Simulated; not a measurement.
# Ga2AsP: further runs on a relaxed guess, part 2 of 2

Aim: for this structure of Ga2AsP, see whether it has a gap, which orbitals make up the states near it and how charge is shared, tighten the relaxation and compute its phonons.

DFT PBE, scalar-relativistic, plane waves, PAW.

## 5. Force constants and dispersion

Input file input.yaml:

```yaml
crystal:
  lattice:
    - [3.9639460125, 0.0, 0.0]
    - [-1.9819730063, 3.4328779461, 0.0]
    - [0.0, 0.0, 6.5356182748]
  atoms:
    - { symbol: Ga, position: [0.6666666667, 0.3333333333, 0.9923324552] }
    - { symbol: Ga, position: [0.0, 0.0, 0.50784434] }
    - { symbol: P, position: [0.0, 0.0, 0.8744429561] }
    - { symbol: As, position: [0.6666666667, 0.3333333333, 0.3733812487] }
basis:
  ecutwfc: 420
kpoints:
  mp_grid: { grid: [12, 12, 4] }
hamiltonian:
  xc: pbe
scf:
  occupations: { method: fixed }
output:
  eigenvalues: true
phonons:
  method: dfpt
  dielectric: true
  rigid_motions: translations
  eigenvectors: true
  qmesh: [2, 2, 1]
  temperatures: { t_max: 1000, t_step: 100 }
  qpath:
    path:
      - [[0.0, 0.0, 0.0], [0.5, 0.0, 0.0], [0.33333333, 0.33333333, 0.0], [0.0, 0.0, 0.0], [0.0, 0.0, 0.5], [0.5, 0.0, 0.5], [0.33333333, 0.33333333, 0.5], [0.0, 0.0, 0.5]]
      - [[0.5, 0.0, 0.5], [0.5, 0.0, 0.0]]
      - [[0.33333333, 0.33333333, 0.5], [0.33333333, 0.33333333, 0.0]]
    npoints: 8
```

Run with:

```console
$ dft run input.yaml --threads 1 --pin off --max-ram 3072MiB --backend cpu --events-out ev --progress --plain --runs-dir out
```

What it wrote:

```text
Warning: phonons: the dynamical matrix that this run interpolates holds no multipole term above the dipole-dipole one, and a site of this crystal is no centre of inversion, so its interpolated transverse optical and acoustic branches and sound speeds can stay off near Gamma, and the density of states and the thermodynamics with them. What a run solves at a wave vector of phonons.qpoints, Gamma apart, where the deck admits one, is free of this, and under fd what a larger phonons.supercell samples
Warning: RAYON_NUM_THREADS=1 ignored (pool sized by the plan → 1); use --threads N
Engine: dft, aarch64-unknown-linux-gnu
Pseudopotentials: kind: paw
Pseudopotential: Ga, paw, valence charge 13, recommended cutoff 420 eV (normal), Ga.paw
Pseudopotential: P, paw, valence charge 5, recommended cutoff 420 eV (normal), P.paw
Pseudopotential: As, paw, valence charge 15, recommended cutoff 420 eV (normal), As.paw
Functional definition: PBE
  parameter kappa = 0.804
  parameter beta = 0.06672455060314922
  exchange = pbe_x(kappa = kappa, mu = beta*pi^2/3)
  correlation = pbe_c(beta = beta)
Crystal: 4 atoms, lattice volume = 88.935 Å³
Basis set: ecut = 420 eV, 1761 PW (Γ), exchange–correlation on 54×54×90 points (8 copies of the dense FFT grid, shifted against one another)
Bands: 28, of which v1, the nominal top of the filled ones, is band 23 counted from 1 (22 counted from 0)
Symmetry: 6 space group operations
k-points: 164 of 576 (irreducible under 2 space group operations, time reversal used)
Non-local potential: Ga, projectors of the file, l = 0: 2, l = 1: 2, l = 2: 3, l = 3: 1
Non-local potential: P, projectors of the file, l = 0: 2, l = 1: 2, l = 2: 2
Non-local potential: As, projectors of the file, l = 0: 2, l = 1: 2, l = 2: 3, l = 3: 1
PAW form: soft (Blöchl's): semilocal exchange-correlation on the pseudo side does not see the compensation charge
PAW one-centre angular grid: Ga, 590 points (default); XC on 64 Gauss nodes
PAW one-centre angular grid: P, 110 points (default); XC on 64 Gauss nodes
PAW one-centre angular grid: As, 590 points (default); XC on 64 Gauss nodes
Initial density: superposition of atomic densities (neutral atoms: chi_scale 0, normalization atom), corrected by the library's trained network
Initial wavefunctions: pseudopotential atomic-orbital guess
Functional: x = pbe(κ = 0.804, μ = 0.2195149727645171), c = pbe(β = 0.06672455060314922)
SCF iter   1: F=—  HF=-13179.338087 eV  |F-HF|=—  |Δ(HF+E_count)|=         —  Δρ=1.46e-3  dr2=3.15e-3  ethr=1.77e-3  ⟨swp⟩=5.0  Hψ=16973  notcnv=0  defer=458
preconditioner: auto → Resta (q_TF=auto, 2.444 Å⁻¹)  ε∞=3.8  [insulator: Δε(μ)=0.716 eV  Ē_g=14.119 eV  n_scr=22 (ndim 8)  ℏωp=23.6 eV  f_vac=0.055  ε∞_Penn≈3.8]
SCF iter   2: F=—  HF=-13179.335485 eV  |F-HF|=—  |Δ(HF+E_count)|=   2.60e-3  Δρ=8.55e-4  dr2=7.34e-4  ethr=6.85e-6  ⟨swp⟩=2.9  Hψ=9465  notcnv=0  defer=492
SCF iter   3: F=—  HF=-13179.335395 eV  |F-HF|=—  |Δ(HF+E_count)|=   9.06e-5  Δρ=3.74e-4  dr2=2.09e-4  ethr=1.59e-6  ⟨swp⟩=2.0  Hψ=7715  notcnv=0  defer=489
SCF iter   4: F=—  HF=-13179.335445 eV  |F-HF|=—  |Δ(HF+E_count)|=   5.07e-5  Δρ=1.55e-4  dr2=2.59e-5  ethr=4.53e-7  ⟨swp⟩=2.0  Hψ=5830  notcnv=0  defer=483
SCF iter   5: F=—  HF=-13179.335463 eV  |F-HF|=—  |Δ(HF+E_count)|=   1.80e-5  Δρ=4.31e-5  dr2=1.98e-6  ethr=5.63e-8  ⟨swp⟩=2.0  Hψ=7388  notcnv=0  defer=469
SCF iter   6: F=—  HF=-13179.335466 eV  |F-HF|=—  |Δ(HF+E_count)|=   2.45e-6  Δρ=1.28e-5  dr2=1.28e-7  ethr=4.30e-9  ⟨swp⟩=2.0  Hψ=7473  notcnv=0  defer=463
SCF iter   7: F=—  HF=-13179.335466 eV  |F-HF|=—  |Δ(HF+E_count)|=   6.90e-8  Δρ=6.77e-6  dr2=3.81e-8  ethr=2.78e-10  ⟨swp⟩=2.0  Hψ=7380  notcnv=0  defer=462
SCF iter   8: F=—  HF=-13179.335466 eV  |F-HF|=—  |Δ(HF+E_count)|=   1.73e-8  Δρ=2.15e-6  dr2=4.56e-9  ethr=8.29e-11  ⟨swp⟩=2.0  Hψ=7380  notcnv=0  defer=463
SCF iter   9: F=—  HF=-13179.335466 eV  |F-HF|=—  |Δ(HF+E_count)|=   9.69e-9  Δρ=5.65e-7  dr2=5.70e-10  ethr=9.91e-12  ⟨swp⟩=2.0  Hψ=7380  notcnv=0  defer=463
SCF iter  10: F=-13179.335466 eV  HF=-13179.335466 eV  |F-HF|=2.73e-11  |Δ(HF+E_count)|=   1.13e-9  Δρ=1.76e-7  dr2=4.07e-11  ethr=1.00e-12  ⟨swp⟩=14.2  Hψ=31160  notcnv=0
SCF 1 converged in 10 iterations: F = -13179.335466 eV  dr2 = 4.07e-11
DFPT response loops at Γ: preconditioner auto → Resta (q_TF=auto, 2.444 Å⁻¹)  ε∞=9.2 (no band partly filled); β = 1.00, the filter's whole step (`scf.mixing.beta` (0.50) is not read by the response loops at its default; to damp them type it under 1.00, their step now; it binds the ground state too); Broyden in place of MSR1
── the response to a field inside a basis, on 14×14×8 k-points: an SCF that follows is theirs, and a resumed run solves both again ──
Bands: 24, of which v1, the nominal top of the filled ones, is band 23 counted from 1 (22 counted from 0)
k-points: 420 of 1568 (irreducible under 2 space group operations, time reversal used)
Initial density: handed on by an earlier stage of this run
Initial wavefunctions: pseudopotential atomic-orbital guess (no wavefunctions were taken with the density)
Eigensolver: Dense (420 Hₖ)
[... 1 line left out ...]
preconditioner: auto → Resta (q_TF=auto, 2.444 Å⁻¹)  ε∞=4.6  [insulator: Δε(μ)=0.964 eV  Ē_g=12.518 eV  n_scr=22 (ndim 8)  ℏωp=23.6 eV  f_vac=0.050  ε∞_Penn≈4.6]
[... 1 line left out ...]
SCF iter   3: F=—  HF=-13179.321387 eV  |F-HF|=—  |Δ(HF+E_count)|=   1.28e-6  Δρ=1.92e-5  dr2=2.10e-7  ethr=2.61e-8
SCF iter   4: F=-13179.321386 eV  HF=-13179.321386 eV  |F-HF|=5.43e-8  |Δ(HF+E_count)|=   1.47e-6  Δρ=6.67e-6  dr2=2.86e-8  ethr=4.56e-10
SCF 1 converged in 4 iterations: F = -13179.321386 eV  dr2 = 2.86e-8
── the response to a field inside a basis, on 14×14×8 k-points: an SCF that follows is theirs, and a resumed run solves both again ──
Eigensolver: Dense (420 Hₖ)
SCF iter   1: F=—  HF=-13179.321383 eV  |F-HF|=—  |Δ(HF+E_count)|=         —  Δρ=1.98e-4  dr2=1.53e-5  ethr=1.00e-1
SCF iter   2: F=—  HF=-13179.321386 eV  |F-HF|=—  |Δ(HF+E_count)|=   2.77e-6  Δρ=1.67e-4  dr2=1.20e-5  ethr=3.32e-8
SCF iter   3: F=—  HF=-13179.321387 eV  |F-HF|=—  |Δ(HF+E_count)|=   1.28e-6  Δρ=1.92e-5  dr2=2.10e-7  ethr=2.61e-8
SCF iter   4: F=-13179.321386 eV  HF=-13179.321386 eV  |F-HF|=5.43e-8  |Δ(HF+E_count)|=   1.47e-6  Δρ=6.67e-6  dr2=2.86e-8  ethr=4.56e-10
SCF 1 converged in 4 iterations: F = -13179.321386 eV  dr2 = 2.86e-8
── the response to a field inside a basis, on 12×12×6 k-points: an SCF that follows is theirs, and a resumed run solves both again ──
k-points: 234 of 864 (irreducible under 2 space group operations, time reversal used)
Eigensolver: Dense (234 Hₖ)
SCF iter   1: F=—  HF=-13179.321524 eV  |F-HF|=—  |Δ(HF+E_count)|=         —  Δρ=1.98e-4  dr2=1.54e-5  ethr=1.00e-1
preconditioner: auto → Resta (q_TF=auto, 2.444 Å⁻¹)  ε∞=4.6  [insulator: Δε(μ)=1.046 eV  Ē_g=12.517 eV  n_scr=22 (ndim 8)  ℏωp=23.6 eV  f_vac=0.050  ε∞_Penn≈4.6]
SCF iter   2: F=—  HF=-13179.321527 eV  |F-HF|=—  |Δ(HF+E_count)|=   2.71e-6  Δρ=1.67e-4  dr2=1.20e-5  ethr=3.34e-8
SCF iter   3: F=—  HF=-13179.321528 eV  |F-HF|=—  |Δ(HF+E_count)|=   1.26e-6  Δρ=1.94e-5  dr2=2.14e-7  ethr=2.62e-8
SCF iter   4: F=-13179.321527 eV  HF=-13179.321527 eV  |F-HF|=5.46e-8  |Δ(HF+E_count)|=   1.47e-6  Δρ=6.71e-6  dr2=2.95e-8  ethr=4.66e-10
SCF 1 converged in 4 iterations: F = -13179.321527 eV  dr2 = 2.95e-8
DFPT response loops at Γ: preconditioner auto → Resta (q_TF=auto, 2.444 Å⁻¹)  ε∞=7.6 (no band partly filled); β = 1.00, the filter's whole step (`scf.mixing.beta` (0.50) is not read by the response loops at its default; to damp them type it under 1.00, their step now; it binds the ground state too); Broyden in place of MSR1
WARN: field response: inside a basis, on 12×12×6 points, memory doesn't hold the 14×14×8 that were asked: take ε∞, Z* and everything formed from them with what they may err, as stated (eps_inf_uncertainty, zstar_uncertainty_e), and compare with field_mesh: kpoints on a denser kpoints.mp_grid
WARN: field response: ε∞ stands inside a basis, on 12×12×6 points; the force constants stand on the 12×12×4 k-mesh, whose period is 7.76 times the interband length at k = (0.0000, 0.0000, 0.0000), direct gap 0.714 eV, under 14: take them and everything formed from them as unconverged, and compare with a denser kpoints.mp_grid
phonons.qmesh, q = [0.0000, -0.5000, 0.0000]: its response loops start from zero, take more passes and end by a threshold: the memory limit or budget leaves too little room for the subspace of the ground state's own states beside the solves, or none could be made (phonons.method)
NSCF: frozen V_eff on 69 k-points
NSCF: frozen V_eff on 328 k-points
DFPT response loops at q = (0, -0.5, 0) (fractional): preconditioner auto → Resta (q_TF=auto, 2.444 Å⁻¹)  ε∞=9.2 (no band partly filled); β = 1.00, the filter's whole step (`scf.mixing.beta` (0.50) is not read by the response loops at its default; to damp them type it under 1.00, their step now; it binds the ground state too); Anderson in place of MSR1
```

It took 31 min on 1 thread of Arm Neoverse V2, shared host.

Time ran out before the run ended; nothing from it is used below.

## 6. Linear response at Γ

input.yaml: that of step 5 with these lines changed.

```diff
@@ -25,9 +25 @@
   eigenvectors: true
-  qmesh: [2, 2, 1]
-  temperatures: { t_max: 1000, t_step: 100 }
-  qpath:
-    path:
-      - [[0.0, 0.0, 0.0], [0.5, 0.0, 0.0], [0.33333333, 0.33333333, 0.0], [0.0, 0.0, 0.0], [0.0, 0.0, 0.5], [0.5, 0.0, 0.5], [0.33333333, 0.33333333, 0.5], [0.0, 0.0, 0.5]]
-      - [[0.5, 0.0, 0.5], [0.5, 0.0, 0.0]]
-      - [[0.33333333, 0.33333333, 0.5], [0.33333333, 0.33333333, 0.0]]
-    npoints: 8
```

Run with:

```console
$ dft run input.yaml --threads 1 --pin off --max-ram 3072MiB --backend cpu --events-out ev --progress --plain --runs-dir out
```

What it wrote:

```text
Warning: RAYON_NUM_THREADS=1 ignored (pool sized by the plan → 1); use --threads N
[... 10 set-up lines as earlier in the session ...]
Crystal: 4 atoms, lattice volume = 88.935 Å³
Basis set: ecut = 420 eV, 1761 PW (Γ), exchange–correlation on 54×54×90 points (8 copies of the dense FFT grid, shifted against one another)
Bands: 28, of which v1, the nominal top of the filled ones, is band 23 counted from 1 (22 counted from 0)
[... 1 set-up line as earlier in the session ...]
k-points: 164 of 576 (irreducible under 2 space group operations, time reversal used)
[... 10 set-up lines as earlier in the session ...]
SCF iter   1: F=—  HF=-13179.338087 eV  |F-HF|=—  |Δ(HF+E_count)|=         —  Δρ=1.46e-3  dr2=3.15e-3  ethr=1.77e-3  ⟨swp⟩=5.0  Hψ=16973  notcnv=0  defer=458
preconditioner: auto → Resta (q_TF=auto, 2.444 Å⁻¹)  ε∞=3.8  [insulator: Δε(μ)=0.716 eV  Ē_g=14.119 eV  n_scr=22 (ndim 8)  ℏωp=23.6 eV  f_vac=0.055  ε∞_Penn≈3.8]
SCF iter   2: F=—  HF=-13179.335485 eV  |F-HF|=—  |Δ(HF+E_count)|=   2.60e-3  Δρ=8.55e-4  dr2=7.34e-4  ethr=6.85e-6  ⟨swp⟩=2.9  Hψ=9465  notcnv=0  defer=492
SCF iter   3: F=—  HF=-13179.335395 eV  |F-HF|=—  |Δ(HF+E_count)|=   9.06e-5  Δρ=3.74e-4  dr2=2.09e-4  ethr=1.59e-6  ⟨swp⟩=2.0  Hψ=7715  notcnv=0  defer=489
SCF iter   4: F=—  HF=-13179.335445 eV  |F-HF|=—  |Δ(HF+E_count)|=   5.07e-5  Δρ=1.55e-4  dr2=2.59e-5  ethr=4.53e-7  ⟨swp⟩=2.0  Hψ=5830  notcnv=0  defer=483
SCF iter   5: F=—  HF=-13179.335463 eV  |F-HF|=—  |Δ(HF+E_count)|=   1.80e-5  Δρ=4.31e-5  dr2=1.98e-6  ethr=5.63e-8  ⟨swp⟩=2.0  Hψ=7388  notcnv=0  defer=469
SCF iter   6: F=—  HF=-13179.335466 eV  |F-HF|=—  |Δ(HF+E_count)|=   2.45e-6  Δρ=1.28e-5  dr2=1.28e-7  ethr=4.30e-9  ⟨swp⟩=2.0  Hψ=7473  notcnv=0  defer=463
SCF iter   7: F=—  HF=-13179.335466 eV  |F-HF|=—  |Δ(HF+E_count)|=   6.90e-8  Δρ=6.77e-6  dr2=3.81e-8  ethr=2.78e-10  ⟨swp⟩=2.0  Hψ=7380  notcnv=0  defer=462
SCF iter   8: F=—  HF=-13179.335466 eV  |F-HF|=—  |Δ(HF+E_count)|=   1.73e-8  Δρ=2.15e-6  dr2=4.56e-9  ethr=8.29e-11  ⟨swp⟩=2.0  Hψ=7380  notcnv=0  defer=463
SCF iter   9: F=—  HF=-13179.335466 eV  |F-HF|=—  |Δ(HF+E_count)|=   9.69e-9  Δρ=5.65e-7  dr2=5.70e-10  ethr=9.91e-12  ⟨swp⟩=2.0  Hψ=7380  notcnv=0  defer=463
SCF iter  10: F=-13179.335466 eV  HF=-13179.335466 eV  |F-HF|=2.73e-11  |Δ(HF+E_count)|=   1.13e-9  Δρ=1.76e-7  dr2=4.07e-11  ethr=1.00e-12  ⟨swp⟩=14.2  Hψ=31160  notcnv=0
SCF 1 converged in 10 iterations: F = -13179.335466 eV  dr2 = 4.07e-11
DFPT response loops at Γ: preconditioner auto → Resta (q_TF=auto, 2.444 Å⁻¹)  ε∞=9.2 (no band partly filled); β = 1.00, the filter's whole step (`scf.mixing.beta` (0.50) is not read by the response loops at its default; to damp them type it under 1.00, their step now; it binds the ground state too); Broyden in place of MSR1
Step cancelled. What follows is not a result of the run: it is the report of the last solve that finished, which converged after 10 SCF iterations.
Free energy (F): -13179.335466 eV
Harris-Foulkes:  -13179.335466 eV  (|F-HF|=2.73e-11)
Internal energy: -13179.335466 eV  (E = F + TS)
E sigma→0 (E₀):  -13179.335466 eV
Fermi energy:    7.357710 eV
--- Per-component energies (eV) ---
  E_band       = -391.202337
  E_kinetic    = 403.523524
  E_local      = -6469.463165  (includes V_loc(G=0)·N_el)
  E_nonlocal   = 213.136908
  E_hartree    = 3158.104246
  E_xc         = -278.061940
  E_vxc        = -254.957270  (∫ρ·V_xc dr)
  E_paw        = -6383.214948  (= ΣΔE_a)
  E_vpaw       = -599.650817  (= ΣTr[D̂ρ^β])
  E_aug_tail   = -0.000216  (compensation charges beyond the density's cutoff)
  E_ewald      = -3823.359874
  E_smearing   = -0.000000  (= −TS)
  E_closure    = 0.000000  (closes the sum)
  Σ components = -13179.335466   (vs F -13179.335466, Δ=0.00e0)
--- Band table (eV; the first three rows and the last of 164) ---
  k-point 0: bands = ["-27.6975", "-27.6927", "-27.6927", "-27.6825", "-27.6825", "-7.5572", "-7.5047", "-7.5047", "-7.4400", "-7.4400", "-7.3787", "-7.3398", "-7.3398", "-7.2702", "-7.2702", "-5.1750", "-3.3757", "0.7339", "5.9997", "5.9997", "7.0789", "7.3577", "7.3577", "8.0718", "8.2599", "10.8161", "10.8161", "11.2388"]
  k-point 1: bands = ["-27.6975", "-27.6927", "-27.6927", "-27.6825", "-27.6825", "-7.5542", "-7.5047", "-7.5047", "-7.4401", "-7.4401", "-7.3829", "-7.3396", "-7.3396", "-7.2703", "-7.2703", "-4.9987", "-3.7716", "1.4829", "5.3136", "6.1119", "6.1119", "7.1640", "7.1640", "8.3593", "9.3100", "11.0205", "11.0205", "11.3312"]
  k-point 2: bands = ["-27.6975", "-27.6927", "-27.6927", "-27.6825", "-27.6825", "-7.5510", "-7.5047", "-7.5047", "-7.4403", "-7.4403", "-7.3872", "-7.3394", "-7.3394", "-7.2704", "-7.2704", "-4.6047", "-4.3477", "3.0602", "3.3452", "6.2777", "6.2777", "6.9219", "6.9219", "8.6928", "9.1957", "11.3777", "11.3777", "11.8616"]
  k-point 163: bands = ["-27.6967", "-27.6930", "-27.6925", "-27.6823", "-27.6816", "-7.5724", "-7.5215", "-7.4849", "-7.4484", "-7.4359", "-7.3987", "-7.3296", "-7.3180", "-7.2802", "-7.2703", "-3.1901", "-2.9262", "0.9747", "1.1526", "3.9007", "4.2300", "5.2800", "5.5234", "9.4996", "9.8279", "11.8136", "12.2275", "12.6694"]
End of that report.
Error: SIGTERM received: cancelled by the caller after 365 completed visits to k-points in the stopped stage of the field's basis
The harmonic force constants that this run solved are whole in <dir>
```

Run time: 10 min. Hardware: 1 thread of Arm Neoverse V2, shared host.

It was stopped at the time limit.

## 7. Outcome

This closing draws on all 2 parts.

| quantity | value |
| --- | --- |
| gap | 0.71 eV, direct on the path |
| Bader charges | Ga +0.72 to +0.81, P -0.83, As -0.70 e |

The gap is 0.71 eV, with the valence top at Γ and the conduction bottom at Γ on the path. Of the projected weight, the top eV of the valence band is As 4p (55 %) and P 3p (24 %), and the lowest eV of the conduction band Ga 4p (32 %) and Ga 4s (29 %). By Bader's charges (0.8 e at most) the bonding is polar.
